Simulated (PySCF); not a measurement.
# CHGdO2 (Gd(HCOO)2+): the cost of one run

Program: PySCF 2.14.0. Level of theory: BP86, Gd lcecp-1-SVP with ECP53, O def2-SVP, C def2-SVP, H def2-SVP; scalar-relativistic core potentials, no spin–orbit coupling. These are calculated values, not measurements.

3 further runs of the same task are left out: 2 for a known fault of the program, 1 that didn't finish.

### 1 The starting structure

5 atoms, charge 2, spin multiplicity 1.

Bond lengths: Gd1–O2 2.472 Å, Gd1–O3 2.472 Å, Gd1–C4 2.834 Å, O2–C4 1.263 Å, O3–C4 1.263 Å, C4–H5 1.100 Å. Angles: O2–Gd1–O3 52.8°, O2–Gd1–C4 26.4°, O3–Gd1–C4 26.4°, Gd1–O2–C4 93.0°, Gd1–O3–C4 93.0°, Gd1–C4–O2 60.6°, Gd1–C4–O3 60.6°, Gd1–C4–H5 180.0°, O2–C4–O3 121.2°, O2–C4–H5 119.4°, O3–C4–H5 119.4°.

Coordinates:

```tsv
atom	x (Å)	y (Å)	z (Å)
Gd1	0.0000	0.0000	0.0000
O2	1.1000	0.0000	2.2143
O3	-1.1000	0.0000	2.2143
C4	0.0000	0.0000	2.8343
H5	0.0000	0.0000	3.9343
```

Formal oxidation states: Gd +3. Ligands: HCOO is formate. Each metal's 7 4f electrons lie in its core potential, so multiplicities, spins and levels count the valence alone.

### 2 SCF at the start, singlet

Contents of run.py (the lines that set the calculation):

```python
mol = gto.M(atom='''
Gd     0.00000     0.00000     0.00000
O      1.10000     0.00000     2.21430
O     -1.10000     0.00000     2.21430
C      0.00000     0.00000     2.83430
H      0.00000     0.00000     3.93430''',
    basis={'Gd': 'lcecp-1-SVP', 'O': 'def2-SVP', 'C': 'def2-SVP', 'H': 'def2-SVP'},
    ecp={'Gd': 'lcecp-1-SVP'},
    charge=2, spin=0)
mf = dft.RKS(mol, xc='B88,P86')
mf.grids.atom_grid = (50, 194)  # f atoms: unpruned, at least (60, 302)
mf = mf.density_fit()  # fitting sets: Gd AutoAux, O def2-universal-JKFIT, C def2-universal-JKFIT, H def2-universal-JKFIT
mf.conv_tol = 1e-08; mf.max_cycle = 55
mf.kernel(dm0)  # dm0: free metal ions and neutral atoms
```

Launch:

```sh
> OMP_NUM_THREADS=2 python run.py
```

What time and memory should one allow on 2 threads of Arm Neoverse V1, shared host?

About 3.5 s, with a peak of 0.41 GiB.
